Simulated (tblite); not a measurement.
**CH7BN2Si (SMILES N#C[BH-]([NH3+])[SiH3]): a chain of runs**

We compute the energy (IPEA1-xTB), then the energy, then a single-point energy of CH7BN2Si. The setting varied is the starting guess. Input form: a Python script.

The calculation is run with tblite 0.8.0.

5 further runs of the same task are left out: 1 that didn't finish, 4 set aside as unsound or not needed.

### Step 1. The structure to begin with

CH7BN2Si has 12 atoms, charge 0, and is taken as a singlet. As SMILES, `N#C[BH-]([NH3+])[SiH3]`. The shape is that of a GFN2-xTB optimisation.

Bond lengths: N1–C2 1.151 Å, C2–B3 1.542 Å, B3–N4 1.660 Å, B3–Si5 1.985 Å, B3–H6 1.194 Å, N4–H7 1.016 Å, N4–H8 1.017 Å, N4–H9 1.017 Å, Si5–H10 1.484 Å, Si5–H11 1.481 Å, Si5–H12 1.465 Å. Some angles: N1–C2–B3 178.9°, C2–B3–N4 104.3°, C2–B3–Si5 112.5°, N4–B3–Si5 107.0°, C2–B3–H6 110.7°, N4–B3–H6 106.0°, Si5–B3–H6 115.3°, B3–N4–H7 109.3°, B3–N4–H8 108.8°, B3–N4–H9 109.9°.

### Step 2. The energy at IPEA1-xTB (run 1)

The input, molecule.xyz:

```xyz
12

N     -2.916130    -0.187380     0.074060
C     -1.801960     0.010480     0.282180
B     -0.301590     0.248360     0.549070
N      0.339980    -1.277320     0.671170
Si     0.609590     1.142950    -0.971170
H     -0.137590     0.759880     1.615250
H      1.338680    -1.209460     0.844510
H      0.181300    -1.770790    -0.203600
H     -0.111090    -1.783560     1.429600
H      2.075760     1.199720    -0.748920
H      0.514890     0.359130    -2.224070
H      0.208160     2.508000    -1.318070
```

The input, run.py:

```python
"""IPEA1-xTB single point"""
import json
import numpy as np
from tblite.interface import Calculator
from tblite.interface import symbols_to_numbers

symbols = list(map(str, np.loadtxt("molecule.xyz", skiprows=2, usecols=0, dtype=str, ndmin=1)))
numbers = np.array(symbols_to_numbers(symbols))
positions = np.loadtxt("molecule.xyz", skiprows=2, usecols=(1, 2, 3), ndmin=2) / 0.5291772

tb = Calculator("IPEA1-xTB", numbers, positions, charge=0, uhf=0)
tb.set("guess", 0)  # sad
result = tb.singlepoint()

print(f"total energy: {result.get('energy') * 2625.4996:.8f} kJ/mol")
eps = np.atleast_2d(result.get("orbital-energies")) * 27.211386
occ = np.atleast_2d(result.get("orbital-occupations"))
filled = occ.sum(axis=0) if eps.shape[0] == 1 else occ[0]
homo = np.nonzero(filled > 0.5)[0].max()
print(f"HOMO {eps[0, homo]:.4f} eV")
if homo + 1 < eps.shape[1]:
    print(f"LUMO {eps[0, homo + 1]:.4f} eV, gap {eps[0, homo + 1] - eps[0, homo]:.4f} eV")
mu = result.get("dipole") * 2.541746
print(f"|mu|: {np.linalg.norm(mu):.4f} D, components " + " ".join(f"{c:.4f}" for c in mu))
q = result.get("charges")
print("Charges:", " ".join(f"{s}{i + 1}={c:+.4f}" for i, (s, c) in enumerate(zip(symbols, q))))
out = {k: np.asarray(result.get(k)).tolist() for k in ("energy", "gradient", "charges", "dipole", "orbital-energies", "orbital-occupations")}
out.update(symbols=symbols, positions=(positions * 0.529177210903).tolist())
json.dump(out, open("results.json", "w"))
```

Run with:

```bash
$ python run.py
```

The program printed:

```text
------------------------------------------------------------
  cycle        total energy    energy error   density error
------------------------------------------------------------
      1     -17.04488753913  -1.7344582E+01   5.4438428E-01
      2     -16.91649568116   1.2839186E-01   4.5098514E-01
      3     -17.15940749470  -2.4291181E-01   2.9217949E-01
      4     -17.45651071450  -2.9710322E-01   3.7771116E-02
      5     -17.45842934213  -1.9186276E-03   1.4979961E-02
      6     -17.45919103057  -7.6168843E-04   4.8790881E-03
      7     -17.45926501879  -7.3988224E-05   9.0074019E-04
      8     -17.45926663358  -1.6147865E-06   4.0907794E-04
      9     -17.45926735341  -7.1983355E-07   7.0386162E-05
     10     -17.45926736176  -8.3521492E-09   2.2545762E-05
     11     -17.45926736199  -2.2955149E-10   6.5551279E-06
------------------------------------------------------------

 total:                                   0.007 sec
total energy: -45839.29947520 kJ/mol
HOMO -11.8924 eV
LUMO -8.2309 eV, gap 3.6615 eV
|mu|: 8.4789 D, components 5.5692 -5.8567 2.5640
Charges: N1=-0.2774 C2=+0.0836 B3=-0.1859 N4=-0.1831 Si5=+0.0907 H6=-0.0130 H7=+0.2194 H8=+0.2138 H9=+0.2129 H10=-0.0586 H11=-0.0594 H12=-0.0429
```

It took 0.2 s on 1 thread of Arm Neoverse V1, shared host.

### Step 3. A single-point energy at IPEA1-xTB (run 2)

The input, input.xyz:

```xyz
12
start geometry
N     -2.916130    -0.187380     0.074060
C     -1.801960     0.010480     0.282180
B     -0.301590     0.248360     0.549070
N      0.339980    -1.277320     0.671170
Si     0.609590     1.142950    -0.971170
H     -0.137590     0.759880     1.615250
H      1.338680    -1.209460     0.844510
H      0.181300    -1.770790    -0.203600
H     -0.111090    -1.783560     1.429600
H      2.075760     1.199720    -0.748920
H      0.514890     0.359130    -2.224070
H      0.208160     2.508000    -1.318070
```

The input, xtb_job.py:

```python
"""IPEA1-xTB single point"""
import json
import numpy as np
from tblite.interface import Calculator
from tblite.interface import symbols_to_numbers

symbols = list(map(str, np.loadtxt("input.xyz", skiprows=2, usecols=0, dtype=str, ndmin=1)))
numbers = np.array(symbols_to_numbers(symbols))
positions = np.loadtxt("input.xyz", skiprows=2, usecols=(1, 2, 3), ndmin=2) / 0.52917721

calculator = Calculator("IPEA1-xTB", numbers, positions, charge=0, uhf=0)
calculator.set("guess", 1)  # eeq
wfn = calculator.singlepoint()

print(f"total energy: {wfn.get('energy') * 27.211386:.8f} eV")
eps = np.atleast_2d(wfn.get("orbital-energies")) * 27.211386
occ = np.atleast_2d(wfn.get("orbital-occupations"))
filled = occ.sum(axis=0) if eps.shape[0] == 1 else occ[0]
homo = np.nonzero(filled > 0.5)[0].max()
print("  MO   occupation   energy/eV")
for i in range(max(0, homo - 4), min(eps.shape[1], homo + 5)):
    print(f"{i + 1:4d} {filled[i]:10.4f} {eps[0, i]:12.4f}")
mu = wfn.get("dipole") * 2.541746
print(f"dipole: {np.linalg.norm(mu):.4f} D, components " + " ".join(f"{c:.4f}" for c in mu))
q = wfn.get("charges")
print("Charges:", " ".join(f"{s}{i + 1}={c:+.4f}" for i, (s, c) in enumerate(zip(symbols, q))))
out = {k: np.asarray(wfn.get(k)).tolist() for k in ("energy", "gradient", "charges", "dipole", "orbital-energies", "orbital-occupations")}
out.update(symbols=symbols, positions=(positions * 0.529177210903).tolist())
json.dump(out, open("results.json", "w"))
```

Run with:

```bash
$ python xtb_job.py
```

The program printed:

```text
------------------------------------------------------------
  cycle        total energy    energy error   density error
------------------------------------------------------------
      1     -17.02638659184  -1.7326081E+01   5.2179072E-01
      2     -17.26303022485  -2.3664363E-01   3.4570330E-01
      3     -17.29212213613  -2.9091911E-02   2.6040320E-01
      4     -17.32817206544  -3.6049929E-02   1.6423685E-01
      5     -17.45775052160  -1.2957846E-01   1.7855777E-02
      6     -17.45924156522  -1.4910436E-03   3.3806312E-03
      7     -17.45926494376  -2.3378539E-05   1.2955835E-03
      8     -17.45926701653  -2.0727650E-06   3.4529101E-04
      9     -17.45926735485  -3.3832646E-07   5.7680658E-05
     10     -17.45926736179  -6.9324777E-09   2.1760524E-05
     11     -17.45926736181  -2.4282798E-11   1.1536629E-05
------------------------------------------------------------

 total:                                   0.007 sec
total energy: -475.09086346 eV
  MO   occupation   energy/eV
  10     2.0000     -14.0091
  11     2.0000     -13.3089
  12     2.0000     -13.1544
  13     2.0000     -12.9604
  14     2.0000     -11.8924
  15     0.0000      -8.2309
  16     0.0000      -6.0370
  17     0.0000      -5.6492
  18     0.0000      -5.1824
dipole: 8.4788 D, components 5.5691 -5.8567 2.5640
Charges: N1=-0.2774 C2=+0.0836 B3=-0.1859 N4=-0.1831 Si5=+0.0907 H6=-0.0130 H7=+0.2194 H8=+0.2138 H9=+0.2129 H10=-0.0586 H11=-0.0594 H12=-0.0429
```

It took 0.2 s on 1 thread of Arm Neoverse V1, shared host.

### Step 4. A single-point energy at IPEA1-xTB (run 3)

molecule.xyz is that of step 2.

The input, script.py:

```python
import json
import numpy as np
from tblite.interface import Calculator
from tblite.interface import symbols_to_numbers

symbols = list(map(str, np.loadtxt("molecule.xyz", skiprows=2, usecols=0, dtype=str, ndmin=1)))
numbers = np.array(symbols_to_numbers(symbols))
positions = np.loadtxt("molecule.xyz", skiprows=2, usecols=(1, 2, 3), ndmin=2) / 0.529177210903

calc = Calculator("IPEA1-xTB", numbers, positions, charge=0, uhf=0)
calc.set("guess", 2)  # eeqbc
result = calc.singlepoint()

print(f"Total energy: {result.get('energy') * 627.5095:.8f} kcal/mol")
eps = np.atleast_2d(result.get("orbital-energies")) * 27.211386
occ = np.atleast_2d(result.get("orbital-occupations"))
filled = occ.sum(axis=0) if eps.shape[0] == 1 else occ[0]
homo = np.nonzero(filled > 0.5)[0].max()
print(f"HOMO {eps[0, homo]:.4f} eV")
if homo + 1 < eps.shape[1]:
    print(f"LUMO {eps[0, homo + 1]:.4f} eV, gap {eps[0, homo + 1] - eps[0, homo]:.4f} eV")
mu = result.get("dipole") * 2.541746
print(f"|mu|: {np.linalg.norm(mu):.4f} D, components " + " ".join(f"{c:.4f}" for c in mu))
q = result.get("charges")
print("Charges:", " ".join(f"{s}{i + 1}={c:+.4f}" for i, (s, c) in enumerate(zip(symbols, q))))
out = {k: np.asarray(result.get(k)).tolist() for k in ("energy", "gradient", "charges", "dipole", "orbital-energies", "orbital-occupations")}
out.update(symbols=symbols, positions=(positions * 0.529177210903).tolist())
json.dump(out, open("results.json", "w"))
```

Run with:

```bash
$ python script.py
```

The program printed:

```text
------------------------------------------------------------
  cycle        total energy    energy error   density error
------------------------------------------------------------
      1     -17.34288273577  -1.7642577E+01   4.8371296E-01
      2     -17.24327616579   9.9606570E-02   3.5045974E-01
      3     -17.07178660371   1.7148956E-01   2.9274820E-01
      4     -17.45257026915  -3.8078367E-01   3.3898798E-02
      5     -17.45911139663  -6.5411275E-03   6.7948437E-03
      6     -17.45896004525   1.5135137E-04   7.2811518E-03
      7     -17.45925303658  -2.9299133E-04   1.5641994E-03
      8     -17.45926676532  -1.3728734E-05   3.1607091E-04
      9     -17.45926732876  -5.6344432E-07   7.9938313E-05
     10     -17.45926735950  -3.0733766E-08   2.3258030E-05
     11     -17.45926736197  -2.4712179E-09   8.8784985E-06
------------------------------------------------------------

 total:                                   0.007 sec
Total energy: -10955.85613267 kcal/mol
HOMO -11.8924 eV
LUMO -8.2309 eV, gap 3.6615 eV
|mu|: 8.4790 D, components 5.5694 -5.8567 2.5641
Charges: N1=-0.2775 C2=+0.0836 B3=-0.1859 N4=-0.1831 Si5=+0.0907 H6=-0.0130 H7=+0.2194 H8=+0.2138 H9=+0.2129 H10=-0.0586 H11=-0.0594 H12=-0.0429
```

Run time: 0.2 s. Hardware: 1 thread of Arm Neoverse V1, shared host.

### Step 5. Results

```
                                  quantity         value
            run 1, IPEA1-xTB: total energy  -17.45927 Eh
           run 1, IPEA1-xTB: dipole moment        8.48 D
             run 1, IPEA1-xTB: HOMO energy     -11.89 eV
             run 1, IPEA1-xTB: LUMO energy      -8.23 eV
           run 1, IPEA1-xTB: HOMO–LUMO gap       3.66 eV
run 1, IPEA1-xTB: largest force on an atom    1.459 eV/Å
```

The largest force (run 1, IPEA1-xTB) is 1.46 eV/Å: the shape isn't a stationary point for this species at this level. The largest force (run 3, IPEA1-xTB) is 1.46 eV/Å: the shape isn't a stationary point for this species at this level. The largest force (run 2, IPEA1-xTB) is 1.46 eV/Å: the shape isn't a stationary point for this species at this level. Mulliken charges (run 2, IPEA1-xTB) run from -0.28 on N1 to +0.22 on H7. Mulliken charges (run 3, IPEA1-xTB) run from -0.28 on N1 to +0.22 on H7.
